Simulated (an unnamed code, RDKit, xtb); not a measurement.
**Isomers of C7H8Cl+, a sample narrowed down**

A sample of isomers of C7H8Cl+ (charge +1) is drawn. Aim: find which of them has the lowest free energy at 298.15 K, then its properties. The sample is small against all isomers, and the most stable one of this formula need not be in it.

Plan: many cheap relaxations first (GFN2-xTB), then density-functional screening, relaxation at r2SCAN-D4/def2-SVP, vibrations (at GFN2-xTB) and a final energy. The numbers are computed, not measured.

### Step 1. Drawing up candidates

Isomers were taken from a list of plausible structures; this is a sample, not all of them. That gives 13 candidates.

```csv
label,SMILES,spin
c088,C#CC[C+](C)C(=C)Cl,singlet
c186,ClCC1=CC=C[CH+]C1,singlet
c264,Clc1[cH+]c1C1CCC1,singlet
c284,ClCC1=CC[CH+]C=C1,singlet
c334,C[C+]1C=CC=C[C@@H]1Cl,singlet
c348,C#CC[C+](C)/C=C/Cl,singlet
c376,ClCC1=C[CH+]CC=C1,singlet
c425,ClC[C@@H]1C=CC=C[CH+]1,singlet
c520,ClC1=CCC[CH+]C=C1,singlet
c584,CC1=CC=C(Cl)[CH+]C1,singlet
c849,C#CC[C+](C=C)CCl,singlet
c909,C=CC1=C[C+](Cl)CC1,singlet
c927,C#C/C(Cl)=C/[C+](C)C,singlet
```

Candidates are built by distance geometry, with a force field where one applies, in up to four conformers (letters a to d).

### Step 2. Cheap relaxation of all starts

All 24 starts are relaxed the same way. One of them, c927a (taken from a list of plausible isomers, embedded by distance geometry and MMFF94), in full:

File start.xyz:

```xyz
16
c927a
C     -3.937536     0.525389    -0.708409
C     -2.777638     0.336313    -0.883401
C     -1.395174     0.120035    -1.201923
C     -0.491526     1.047076    -0.827485
C      0.959340     1.019196    -0.983702
C      1.689322     0.335439    -2.053885
C      1.776990     1.876367    -0.073743
Cl    -1.047206    -1.385112    -1.861969
H     -5.008469     0.679912    -0.542200
H     -0.874657     1.981302    -0.342776
H      2.610861     0.810663    -2.317159
H      1.093385     0.264620    -3.021251
H      1.911551    -0.718860    -1.714305
H      2.615368     1.329394     0.334370
H      1.200608     2.231043     0.783722
H      2.151283     2.788114    -0.548206
```

Run with:

```
$ xtb start.xyz --gfn 2 --opt --chrg 1
```

Standard output, shortened:

```text
* xtb version 6.7.1
[...]
          :  # basis functions                  46          :
[...]
          :  # electrons                        42          :
[...]
          :  Hamiltonian                  GFN2-xTB          :
[...]
          :  net charge                          1          :
          :  unpaired electrons                  0          :
[...]
   *** convergence criteria satisfied after 16 iterations ***
[...]
   *** GEOMETRY OPTIMIZATION CONVERGED AFTER 28 ITERATIONS ***
[...]
   *** convergence criteria satisfied after 3 iterations ***
[...]
         ::                     SUMMARY                     ::
         :::::::::::::::::::::::::::::::::::::::::::::::::::::
         :: total energy             -23.080480843054 Eh    ::
         :: gradient norm              0.000443444569 Eh/a0 ::
         :: HOMO-LUMO gap              2.264272123273 eV    ::
         ::.................................................::
         :: SCC energy               -23.475723491691 Eh    ::
         :: -> isotropic ES            0.089785368136 Eh    ::
         :: -> anisotropic ES         -0.024726226081 Eh    ::
         :: -> anisotropic XC          0.017041773404 Eh    ::
         :: -> dispersion             -0.010861043143 Eh    ::
         :: repulsion energy           0.395242648636 Eh    ::
         :: add. restraining           0.000000000000 Eh    ::
         :: total charge               1.000000000000 e     ::
         :::::::::::::::::::::::::::::::::::::::::::::::::::::
[...]
        21        2.0000           -0.5931622             -16.1408 (HOMO)
        22                         -0.5099518             -13.8765 (LUMO)
[...]
     #   Z          covCN         q      C6AA      α(0)
     1   6          1.909    -0.007    31.280     9.032
     2   6          2.058     0.016    30.555     8.929
     3   6          2.856     0.168    24.372     8.092
     4   6          2.935    -0.045    29.121     8.850
     5   6          2.941     0.112    25.523     8.286
     6   6          3.759    -0.144    23.337     6.887
     7   6          3.763    -0.142    23.274     6.877
     8  17          0.997     0.044    97.908    15.138
     9   1          0.928     0.168     1.276     1.766
    10   1          0.925     0.115     1.652     2.010
    11   1          0.925     0.102     1.770     2.080
    12   1          0.924     0.124     1.584     1.968
    13   1          0.924     0.127     1.558     1.952
    14   1          0.924     0.129     1.540     1.940
[...]
     #   Z sym  total        # sym  WBO       # sym  WBO       # sym  WBO
 ---------------------------------------------------------------------------
     1   6      3.901 --     2      2.727     9      0.950
     2   6      3.980 --     1      2.727     3      1.188
     3   6      3.923 --     4      1.417     2      1.188     8      1.148
     4   6      3.979 --     3      1.417     5      1.406    10      0.943
     5   6      3.925 --     4      1.406     7      1.120     6      1.112
     6   6      3.976 --     5      1.112    11      0.975    12      0.913
                            13      0.907
     7   6      3.977 --     5      1.120    15      0.974    14      0.915
                            16      0.897
     8  17      1.453 --     3      1.148
     9   1      0.971 --     1      0.950
    10   1      0.987 --     4      0.943
    11   1      0.989 --     6      0.975
[...]
molecular dipole:
                 x           y           z       tot (Debye)
 q only:       -0.400       1.564      -1.826
   full:       -0.530       1.135      -2.210       6.458
molecular quadrupole (traceless):
[...]
          | TOTAL ENERGY              -23.080480843054 Eh   |
          | GRADIENT NORM               0.000443444569 Eh/α |
          | HOMO-LUMO GAP               2.264272123273 eV   |
           -------------------------------------------------
[...]
```

### Step 3. The minima found

24 of the 24 relaxations converged; 2 ended on a minimum already found. 22 distinct structures remain:

```csv
label,start,SMILES after,spin,energy (kcal/mol)
c584a,drawn,CC1=CC=C(Cl)[CH+]C1,singlet,0.0
c909a,drawn,C=CC1=C[C+](Cl)CC1,singlet,4.6
c376a,drawn,ClCC1=C[CH+]CC=C1,singlet,6.5
c376b,drawn,ClCC1=C[CH+]CC=C1,singlet,7.0
c186a,drawn,ClCC1=CC=C[CH+]C1,singlet,7.5
c186b,drawn,ClCC1=CC=C[CH+]C1,singlet,9.7
c334a,drawn,C[C+]1C=CC=C[C@@H]1Cl,singlet,10.2
c284a,drawn,ClCC1=CC[CH+]C=C1,singlet,11.0
c284b,drawn,ClCC1=CC[CH+]C=C1,singlet,11.5
c425a,drawn,ClC[C@@H]1C=CC=C[CH+]1,singlet,17.5
c520a,drawn,ClC1=CCC[CH+]C=C1,singlet,23.1
c927a,drawn,C#C/C(Cl)=C/[C+](C)C,singlet,40.2
c264c,drawn,Clc1[cH+]c1C1CCC1,singlet,52.7
c264b,drawn,Clc1[cH+]c1C1CCC1,singlet,53.0
c348a,drawn,C#CC[C+](C)/C=C/Cl,singlet,53.9
c088c,drawn,[CH][C][CH2][C]([CH3])[C]([CH2])[Cl] ‡,singlet,62.4
c088d,drawn,C#CC[C+](C)C(=C)Cl,singlet,63.1
c088a,drawn,C#CC[C+](C)C(=C)Cl,singlet,63.1
c849b,drawn,C#CC[C+](C=C)CCl,singlet,69.8
c849d,drawn,C#CC[C+](C=C)CCl,singlet,69.9
c849a,drawn,C#CC[C+](C=C)CCl,singlet,70.1
c849c,drawn,[CH][C][CH2][C]([CH][CH2])[CH2][Cl] ‡,singlet,71.6
```

‡ marks the bonded skeleton alone, with all bonds drawn single: no Lewis structure was assigned that passes a check against the bond lengths.

### Step 4. Screening with a density functional

A choice of the minima (the low ones first, few conformers of a pattern, up to a cap) and the lowest that fell apart get a single point at r2SCAN-D4/def2-SVP on the tight-binding geometry, and one at HF/STO-3G for comparison. The lowest singlets are also tried as triplets at the same geometry (label ending in t). The first, c584a:

File input.yaml:

```yaml
basis:
  gaussian:
    orbitals: def2-SVP
crystal:
  periodic: [false, false, false]
  atoms:
    - {symbol: C, position_ang: [-2.384370, 1.688555, -0.908774]}
    - {symbol: C, position_ang: [-1.054960, 1.240520, -1.355396]}
    - {symbol: C, position_ang: [-0.488955, 1.703752, -2.533360]}
    - {symbol: C, position_ang: [0.760010, 1.281535, -2.953144]}
    - {symbol: C, position_ang: [1.525387, 0.357394, -2.205793]}
    - {symbol: C, position_ang: [1.016932, -0.132924, -1.033107]}
    - {symbol: C, position_ang: [-0.300464, 0.278378, -0.541245]}
    - {symbol: Cl, position_ang: [3.066539, -0.125678, -2.783070]}
    - {symbol: H, position_ang: [-2.327503, 2.158647, 0.074277]}
    - {symbol: H, position_ang: [-3.063451, 0.842095, -0.795387]}
    - {symbol: H, position_ang: [-2.825077, 2.395389, -1.605609]}
    - {symbol: H, position_ang: [-1.033491, 2.411976, -3.141010]}
    - {symbol: H, position_ang: [1.171779, 1.662711, -3.877167]}
    - {symbol: H, position_ang: [1.582431, -0.838731, -0.442655]}
    - {symbol: H, position_ang: [-0.190214, 0.656526, 0.487112]}
    - {symbol: H, position_ang: [-0.906259, -0.624999, -0.367190]}
hamiltonian:
  xc: {name: r2SCAN}
  dispersion: d4
total_charge: 1
scf:
  lower_state_search: off
```

Run with:

```
$ dft run input.yaml --threads 4 --pin off --max-ram 7830MiB --events-out events.jsonl --progress --plain --runs-dir runs
```

Standard output, shortened:

```text
Warning: RAYON_NUM_THREADS=4 ignored (pool sized by the plan → 4); use --threads N
Functional definition: r2SCAN
  name "r2SCAN"
[...]
1765 factors; their error is unknown
[...]
mean field -19889.64813713 eV, -730.9310873517 hartree, gradient 3.4e-6 eV, S^2 0.000000; 0 other end points of the search recorded, 0 dependent functions left out
reference -19889.64814710 eV, -730.9310877184 hartree; 33, 33 occupied and 123, 123 virtual orbitals, 1765 factors
Total energy: -19889.75760459 eV, -730.9351102069 hartree
Checks for a lower state left out: stability, starts, cluster_reference, orbital_swaps, neighbouring_geometries, increment
```

Wall time 2.7 s (4 threads of Arm Neoverse V1, shared host); peak memory 0.22 GiB.

Relative energies in kcal/mol, each column from its lowest structure that stays in one piece:

```csv
label,SMILES,spin,GFN2-xTB,HF/STO-3G,r2SCAN-D4/def2-SVP
c584a,CC1=CC=C(Cl)[CH+]C1,singlet,0.0,0.0,0.0
c376b,ClCC1=C[CH+]CC=C1,singlet,7.0,0.1,2.6
c909a,C=CC1=C[C+](Cl)CC1,singlet,4.6,6.3,2.7
c376a,ClCC1=C[CH+]CC=C1,singlet,6.5,0.5,3.5
c186a,ClCC1=CC=C[CH+]C1,singlet,7.5,1.2,4.0
c186b,ClCC1=CC=C[CH+]C1,singlet,9.7,1.2,4.4
c284b,ClCC1=CC[CH+]C=C1,singlet,11.5,4.0,6.2
c284a,ClCC1=CC[CH+]C=C1,singlet,11.0,3.1,6.7
c334a,C[C+]1C=CC=C[C@@H]1Cl,singlet,10.2,7.6,8.3
c425a,ClC[C@@H]1C=CC=C[CH+]1,singlet,17.5,7.2,10.5
c520a,ClC1=CCC[CH+]C=C1,singlet,23.1,23.6,22.2
c584at,CC1=CC=C(Cl)[CH+]C1,triplet,–,–,40.0
c909at,C=CC1=C[C+](Cl)CC1,triplet,–,–,54.0
c376bt,ClCC1=C[CH+]CC=C1,triplet,–,–,58.5
```

### Step 5. Refinement at r2SCAN-D4/def2-SVP

6 candidates are relaxed at r2SCAN-D4/def2-SVP (chosen among the lowest in one piece, one conformer a pattern). The first, c584a:

input.yaml, as its differences from that of step 4:

```diff
@@ -1,4 +1 @@
-basis:
-  gaussian:
-    orbitals: def2-SVP
 crystal:
@@ -22,7 +19,14 @@
     - {symbol: H, position_ang: [-0.906259, -0.624999, -0.367190]}
+basis:
+  gaussian:
+    orbitals: def2-SVP
+total_charge: 1
+magnetization:
+  spin_polarized: false
 hamiltonian:
-  xc: {name: r2SCAN}
+  xc: r2scan
   dispersion: d4
-total_charge: 1
 scf:
-  lower_state_search: off
+  lower_state_search: "off"
+relax:
+  f_tol: 0.006
```

Run with:

```
$ dft run input.yaml --threads 4 --pin off --max-ram 7830MiB --events-out events.jsonl --progress --plain --runs-dir runs
```

Standard output, shortened:

```text
Warning: RAYON_NUM_THREADS=4 ignored (pool sized by the plan → 4); use --threads N
[...]
[... 2 set-up lines as earlier in the session ...]
[...]
1765 factors; their error is unknown
[...]
mean field -19889.64813511 eV, -730.9310872776 hartree, gradient 2.4e-6 eV, S^2 0.000000; 0 other end points of the search recorded, 0 dependent functions left out
[...]
reference -19889.64814509 eV, -730.9310876442 hartree; 33, 33 occupied and 123, 123 virtual orbitals, 1765 factors
relax step   1: F+E_penalty+E_count = -19889.75759260 eV  Δ(F+E_penalty+E_count) = +0.000e0 eV  max|allowed force component| = 5.476e-1 eV/Å  Δτ_max = 0.0000 Å  (24 SCF iters, accepted)
[...]
relax step   5: F+E_penalty+E_count = -19889.80316532 eV  Δ(F+E_penalty+E_count) = -1.140e-5 eV  max|allowed force component| = 6.018e-3 eV/Å  Δτ_max = 0.0014 Å  (24 SCF iters, accepted)
[...]
Atom 7 at     3.082807    -0.127466    -2.788054 Å, force    -0.000280    -0.000220     0.000242 eV/Å
Atom 8 at    -2.330839     2.159247     0.098208 Å, force     0.000088     0.000206     0.000124 eV/Å
Atom 9 at    -3.076297     0.827563    -0.779383 Å, force    -0.000018    -0.000039     0.000245 eV/Å
Atom 10 at    -2.860640     2.406941    -1.593143 Å, force    -0.000266     0.000067     0.000048 eV/Å
Atom 11 at    -1.035802     2.430970    -3.170661 Å, force    -0.000110     0.000430     0.000175 eV/Å
Atom 12 at     1.193192     1.658960    -3.889435 Å, force    -0.000008     0.000082    -0.000108 eV/Å
Atom 13 at     1.600379    -0.861968    -0.426705 Å, force     0.000146    -0.000128     0.000035 eV/Å
Atom 14 at    -0.198603     0.663862     0.486882 Å, force     0.000400     0.000273     0.000071 eV/Å
Atom 15 at    -0.917325    -0.621107    -0.368623 Å, force     0.000206    -0.000038     0.000069 eV/Å
Dipole moment:    -0.903328     0.181146     0.488994 e Å
Checks for a lower state left out: stability, starts, cluster_reference, orbital_swaps, neighbouring_geometries, increment
```

Run time: 18 s. Hardware: 4 threads of Arm Neoverse V1, shared host; peak memory 0.23 GiB.

Energy change by step (eV): 0.0000, -0.0420, -0.0455, -0.0456, -0.0456, -0.0456.

After the run. Bond lengths: C1–C2 1.481 Å, C2–C3 1.392 Å, C3–C4 1.399 Å, C4–C5 1.424 Å, C5–C6 1.374 Å, C2–C7 1.477 Å, C6–C7 1.470 Å, C5–Cl8 1.714 Å, C1–H9 1.104 Å, C1–H10 1.104 Å, C1–H11 1.097 Å, C3–H12 1.093 Å, C4–H13 1.095 Å, C6–H14 1.094 Å, C7–H15 1.114 Å, C7–H16 1.114 Å. Some angles: C1–C2–C3 122.3°, C1–C2–C7 119.7°, C3–C2–C7 118.0°, C2–C3–C4 120.9°, C3–C4–C5 122.8°, C4–C5–C6 118.9°, C4–C5–Cl8 119.3°, C6–C5–Cl8 121.8°, C5–C6–C7 120.4°, C2–C7–C6 119.1°.

### Step 6. Ranking at r2SCAN-D4/def2-SVP

```csv
label,spin,r2SCAN-D4/def2-SVP (kcal/mol),"r2SCAN-D4/def2-SVP, relaxed (kcal/mol)",time
c584a,singlet,0.0,0.0,18 s
c376b,singlet,2.6,2.4,16 s
c909a,singlet,2.7,2.5,20 s
c186a,singlet,4.0,3.8,29 s
c284b,singlet,6.2,6.2,18 s
c334a,singlet,8.3,7.4,37 s
```

c584a: Bond lengths: C1–C2 1.481 Å, C2–C3 1.392 Å, C3–C4 1.399 Å, C4–C5 1.424 Å, C5–C6 1.374 Å, C2–C7 1.477 Å, C6–C7 1.470 Å, C5–Cl8 1.714 Å, C1–H9 1.104 Å, C1–H10 1.104 Å, C1–H11 1.097 Å, C3–H12 1.093 Å, C4–H13 1.095 Å, C6–H14 1.094 Å, C7–H15 1.114 Å, C7–H16 1.114 Å. Some angles: C1–C2–C3 122.3°, C1–C2–C7 119.7°, C3–C2–C7 118.0°, C2–C3–C4 120.9°, C3–C4–C5 122.8°, C4–C5–C6 118.9°, C4–C5–Cl8 119.3°, C6–C5–Cl8 121.8°, C5–C6–C7 120.4°, C2–C7–C6 119.1°.

c376b: Bond lengths: C1–C2 1.490 Å, C2–C3 1.420 Å, C3–C4 1.372 Å, C4–C5 1.466 Å, C5–C6 1.467 Å, C2–C7 1.426 Å, C6–C7 1.369 Å, C1–Cl8 1.766 Å, C1–H9 1.106 Å, C1–H10 1.106 Å, C3–H11 1.093 Å, C4–H12 1.095 Å, C5–H13 1.116 Å, C5–H14 1.116 Å, C6–H15 1.095 Å, C7–H16 1.094 Å. Some angles: C1–C2–C3 122.2°, C1–C2–C7 116.9°, C3–C2–C7 120.9°, C2–C1–Cl8 116.6°, C2–C3–C4 119.8°, C3–C4–C5 121.4°, C4–C5–C6 116.8°, C5–C6–C7 121.0°, C2–C7–C6 120.2°, C2–C1–H9 108.4°.

c909a: Bond lengths: C1–C2 1.356 Å, C2–C3 1.432 Å, C3–C4 1.404 Å, C4–C5 1.390 Å, C5–C6 1.485 Å, C3–C7 1.499 Å, C6–C7 1.534 Å, C5–Cl8 1.674 Å, C1–H9 1.095 Å, C1–H10 1.094 Å, C2–H11 1.095 Å, C4–H12 1.092 Å, C6–H13 1.105 Å, C6–H14 1.105 Å, C7–H15 1.104 Å, C7–H16 1.104 Å. Some angles: C1–C2–C3 123.3°, C2–C3–C4 123.5°, C2–C3–C7 126.1°, C4–C3–C7 110.4°, C3–C4–C5 108.6°, C4–C5–C6 112.6°, C4–C5–Cl8 124.7°, C6–C5–Cl8 122.7°, C5–C6–C7 103.4°, C3–C7–C6 105.1°.

c186a: Bond lengths: C1–C2 1.492 Å, C2–C3 1.386 Å, C3–C4 1.406 Å, C4–C5 1.416 Å, C5–C6 1.373 Å, C2–C7 1.475 Å, C6–C7 1.467 Å, C1–Cl8 1.803 Å, C1–H9 1.098 Å, C1–H10 1.099 Å, C3–H11 1.094 Å, C4–H12 1.096 Å, C5–H13 1.093 Å, C6–H14 1.095 Å, C7–H15 1.115 Å, C7–H16 1.116 Å. Some angles: C1–C2–C3 121.8°, C1–C2–C7 118.8°, C3–C2–C7 119.3°, C2–C1–Cl8 105.1°, C2–C3–C4 119.9°, C3–C4–C5 123.0°, C4–C5–C6 118.9°, C5–C6–C7 120.9°, C2–C7–C6 118.0°, C2–C1–H9 112.3°.

### Step 7. Harmonic analysis of the finalists

The lowest few in one piece go on as finalists (c334a drops out). In this search the thermal terms come from GFN2-xTB at its own nearest minimum. The first, c584a:

File start.xyz:

```xyz
16
c584a
C     -2.399891     1.692162    -0.900189
C     -1.064242     1.250262    -1.363451
C     -0.495181     1.714660    -2.545989
C      0.769591     1.276905    -2.954258
C      1.542924     0.346975    -2.203547
C      1.031340    -0.145590    -1.027329
C     -0.293079     0.282769    -0.555841
Cl     3.082807    -0.127466    -2.788054
H     -2.330839     2.159247     0.098208
H     -3.076297     0.827563    -0.779383
H     -2.860640     2.406941    -1.593143
H     -1.035802     2.430970    -3.170661
H      1.193192     1.658960    -3.889435
H      1.600379    -0.861968    -0.426705
H     -0.198603     0.663862     0.486882
H     -0.917325    -0.621107    -0.368623
```

Run with:

```
$ xtb start.xyz --gfn 2 --ohess tight --chrg 1
```

Standard output, shortened:

```text
* xtb version 6.7.1
[...]
          :  # basis functions                  46          :
[...]
          :  # electrons                        42          :
[...]
          :  Hamiltonian                  GFN2-xTB          :
[...]
          :  net charge                          1          :
          :  unpaired electrons                  0          :
[...]
   *** convergence criteria satisfied after 14 iterations ***
[...]
   *** GEOMETRY OPTIMIZATION CONVERGED AFTER 5 ITERATIONS ***
[...]
   *** convergence criteria satisfied after 3 iterations ***
[...]
         ::                     SUMMARY                     ::
         :::::::::::::::::::::::::::::::::::::::::::::::::::::
         :: total energy             -23.144530168321 Eh    ::
         :: gradient norm              0.000159984743 Eh/a0 ::
         :: HOMO-LUMO gap              1.413137585637 eV    ::
         ::.................................................::
         :: SCC energy               -23.483814118713 Eh    ::
         :: -> isotropic ES            0.097613728335 Eh    ::
         :: -> anisotropic ES         -0.023753347695 Eh    ::
         :: -> anisotropic XC          0.012275433838 Eh    ::
         :: -> dispersion             -0.011303144206 Eh    ::
         :: repulsion energy           0.339283950392 Eh    ::
         :: add. restraining           0.000000000000 Eh    ::
         :: total charge               1.000000000000 e     ::
         :::::::::::::::::::::::::::::::::::::::::::::::::::::
[...]
        21        2.0000           -0.5663138             -15.4102 (HOMO)
        22                         -0.5143817             -13.9970 (LUMO)
[...]
molecular dipole:
                 x           y           z       tot (Debye)
 q only:       -1.135       1.675      -2.281
   full:       -0.593       1.465      -2.421       7.349
molecular quadrupole (traceless):
[...]
          | TOTAL ENERGY              -23.144530168393 Eh   |
          | TOTAL ENTHALPY            -23.012956193539 Eh   |
          | TOTAL FREE ENERGY         -23.053360676780 Eh   |
          | GRADIENT NORM               0.000161326876 Eh/α |
[...]
```

### Step 8. Zero-point energy and free-energy terms

As xtb prints them, at 298.15 K, with its own treatment of low modes:

```csv
label,SMILES,spin,lowest mode (cm⁻¹),zero-point (kcal/mol),G − E (kcal/mol)
c584a,CC1=CC=C(Cl)[CH+]C1,singlet,127i,77.3,57.2
c376b,ClCC1=C[CH+]CC=C1,singlet,28,77.4,56.8
c909a,C=CC1=C[C+](Cl)CC1,singlet,75,78.0,57.3
c186a,ClCC1=CC=C[CH+]C1,singlet,63,77.9,57.3
c284b,ClCC1=CC[CH+]C=C1,singlet,22i,77.3,57.5
```

c584a, c284b keep an imaginary mode, so the thermal terms were not taken at a true minimum.

### Step 9. Energies at the top level

Each finalist gets a single point at CCSD(T)/def2-SVP + MP2/def2-TZVPP - MP2/def2-SVP.

c584a, CCSD(T)/def2-SVP:

File input.yaml:

```yaml
crystal:
  periodic: [false, false, false]
  atoms:
    - {symbol: C, position_ang: [-2.399891, 1.692162, -0.900189]}
    - {symbol: C, position_ang: [-1.064242, 1.250262, -1.363451]}
    - {symbol: C, position_ang: [-0.495181, 1.714660, -2.545989]}
    - {symbol: C, position_ang: [0.769591, 1.276905, -2.954258]}
    - {symbol: C, position_ang: [1.542924, 0.346975, -2.203547]}
    - {symbol: C, position_ang: [1.031340, -0.145590, -1.027329]}
    - {symbol: C, position_ang: [-0.293079, 0.282769, -0.555841]}
    - {symbol: Cl, position_ang: [3.082807, -0.127466, -2.788054]}
    - {symbol: H, position_ang: [-2.330839, 2.159247, 0.098208]}
    - {symbol: H, position_ang: [-3.076297, 0.827563, -0.779383]}
    - {symbol: H, position_ang: [-2.860640, 2.406941, -1.593143]}
    - {symbol: H, position_ang: [-1.035802, 2.430970, -3.170661]}
    - {symbol: H, position_ang: [1.193192, 1.658960, -3.889435]}
    - {symbol: H, position_ang: [1.600379, -0.861968, -0.426705]}
    - {symbol: H, position_ang: [-0.198603, 0.663862, 0.486882]}
    - {symbol: H, position_ang: [-0.917325, -0.621107, -0.368623]}
basis:
  gaussian:
    orbitals: def2-SVP
correlation:
  method: ccsd_t
  frozen_orbitals: {C: 1, H: 0, Cl: 5}
total_charge: 1
```

Run with:

```
$ dft run input.yaml --threads 4 --pin off --max-ram 7830MiB --events-out events.jsonl --progress --plain --runs-dir runs
```

Standard output, shortened:

```text
Warning: RAYON_NUM_THREADS=4 ignored (pool sized by the plan → 4); use --threads N
Functional definition: HF
  name "HF"
[...]
1597 factors; integrals over basis functions are off by at most 1.2e-3 eV
[...]
mean field -19826.64990908 eV, -728.6159451726 hartree, gradient 2.8e-6 eV, S^2 0.000000; 1 other end points of the search recorded, 0 dependent functions left out; unrestricted orbitals would lower it
12 core orbitals not correlated: weight in the atoms' cores, before any rotation towards them, 1.000 or more for the frozen orbitals, at most 0.000 for the correlated occupied ones
reference -19826.64990908 eV, -728.6159451726 hartree; 21, 21 occupied and 123, 123 virtual orbitals, 1597 factors
second order -28.41248731 eV of doubles, -0.00000000 eV of singles
cycle   1  -29.19916253 eV  change   -7.9e-1 eV  update   1.4e-1
[...]
cycle  11  -30.18899927 eV  change    3.9e-5 eV  update   5.0e-5
perturbative correction -1.25444212 eV, -0.0460998975 hartree
Total energy: -19858.09335046 eV, -729.7714703302 hartree
```

It took 53 s on 4 threads of Arm Neoverse V1, shared host; peak memory 1.6 GiB.

[end of part 1 of 2]
